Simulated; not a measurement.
# PdF4: the cost of one run

Computed with an electronic-structure code (DFT PBE, scalar-relativistic, plane waves, PAW, unless a step's input says otherwise).

2 further runs of the same task are left out: 1 that didn't finish, 1 set aside as unsound or not needed.

### Step 1. The structure to begin with

The structure is cubic, space group Im-3m (No. 229). Conventional cell: a = 4.978 Å, b = 4.978 Å, c = 4.978 Å, α = 90.00°, β = 90.00°, γ = 90.00°. Pd (site symmetry m-3m) is surrounded by 8 F at 2.16 Å. F (site symmetry -3m) is surrounded by 2 Pd at 2.16 Å.

Structure file:

```
CELL_PARAMETERS angstrom
-2.48896 2.48896 2.48896
2.48896 -2.48896 2.48896
2.48896 2.48896 -2.48896
ATOMIC_POSITIONS crystal
Pd 0.00000 0.00000 0.00000
F 0.00000 0.00000 0.50000
F 0.50000 0.00000 0.00000
F 0.00000 0.50000 0.00000
F 0.50000 0.50000 0.50000
```

Recipe of the guess: species swapped into a database cell of Hg4Pt (Im-3m, No. 229), with F on the Hg sites and Pd on the Pt sites. Lengths come from tabulated atomic sizes and are only a guess.

### Step 2. The guess as it stands, on a coarse mesh

The input, input.yaml:

```yaml
crystal:
  lattice:
    - [-2.48896136, 2.48896136, 2.48896136]
    - [2.48896136, -2.48896136, 2.48896136]
    - [2.48896136, 2.48896136, -2.48896136]
  atoms:
    - { symbol: Pd, position: [0.0, 0.0, 0.0] }
    - { symbol: F, position: [0.0, 0.0, 0.5] }
    - { symbol: F, position: [0.5, 0.0, 0.0] }
    - { symbol: F, position: [0.0, 0.5, 0.0] }
    - { symbol: F, position: [0.5, 0.5, 0.5] }
basis:
  ecutwfc: 420
kpoints:
  mp_grid: { grid: [6, 6, 6] }
hamiltonian:
  xc: pbe
scf:
  occupations: { method: gaussian, width: 0.1 }
  lower_state_search: "off"
output:
  forces: true
  stress: true
  eigenvalues: true
```

Launch:

```sh
$ dft run input.yaml --threads 1 --pin off --max-ram 2048MiB --backend cpu --events-out ev --progress --plain --runs-dir out
```

Q: Estimate wall time and peak memory on 1 thread of Arm Neoverse V1, shared host.

About 1.4 s, with a peak of 0.3 GiB.
